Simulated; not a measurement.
# HfWC2: the cost of one run

Program: an electronic-structure code. Level of theory: DFT PBE, scalar-relativistic, plane waves, PAW. These are calculated values, not measurements.

### Step 1. Starting point

The structure is hexagonal, space group P-6m2 (No. 187). The conventional cell has a = 3.572 Å, b = 3.572 Å, c = 6.587 Å, α = 90.00°, β = 90.00°, γ = 120.00°. Hf (site symmetry -6m2) has 6 C at 2.06 Å as nearest neighbours. W (site symmetry -6m2) is surrounded by 2 C at 3.29 Å and 6 W at 3.57 Å. C (site symmetry -6m2) has 3 Hf at 2.06 Å and 3 C at 2.06 Å as nearest neighbours.

Coordinates:

```cif
data_structure
_symmetry_space_group_name_H-M 'P 1'
_symmetry_Int_Tables_number 1
_cell_length_a 3.5716
_cell_length_b 3.5716
_cell_length_c 6.5868
_cell_angle_alpha 90.000
_cell_angle_beta 90.000
_cell_angle_gamma 120.000
_cell_volume 72.77
loop_
_atom_site_label
_atom_site_type_symbol
_atom_site_fract_x
_atom_site_fract_y
_atom_site_fract_z
_atom_site_occupancy
Hf1 Hf 0.66667 0.33333 0.00000 1
W1 W 0.33333 0.66667 0.50000 1
C1 C 0.00000 0.00000 0.00000 1
C2 C 0.33333 0.66667 0.00000 1
```

The cell is invented: random cell by space group and Wyckoff sites (P-6m2, No. 187). Its size is a rough estimate.

### Step 2. A first look at the guess

input.yaml reads:

```yaml
crystal:
  lattice:
    - [3.57162171, 0.0, 0.0]
    - [-1.78581086, 3.09311513, 0.0]
    - [0.0, 0.0, 6.58677314]
  atoms:
    - { symbol: Hf, position: [0.66666667, 0.33333333, 0.0] }
    - { symbol: W, position: [0.33333333, 0.66666667, 0.5] }
    - { symbol: C, position: [0.0, 0.0, 0.0] }
    - { symbol: C, position: [0.33333333, 0.66666667, 0.0] }
basis:
  ecutwfc: 420
kpoints:
  mp_grid: { grid: [6, 6, 4] }
hamiltonian:
  xc: pbe
scf:
  occupations: { method: gaussian, width: 0.1 }
  lower_state_search: "off"
output:
  forces: true
  stress: true
  eigenvalues: true
```

Launch:

```sh
$ dft run input.yaml --threads 1 --pin off --max-ram 2560MiB --backend cpu --events-out ev --progress --plain --runs-dir out
```

Q: Estimate wall time and peak memory on 1 thread of Arm Neoverse V2, shared host.

About 4 s, with a peak of 0.33 GiB.
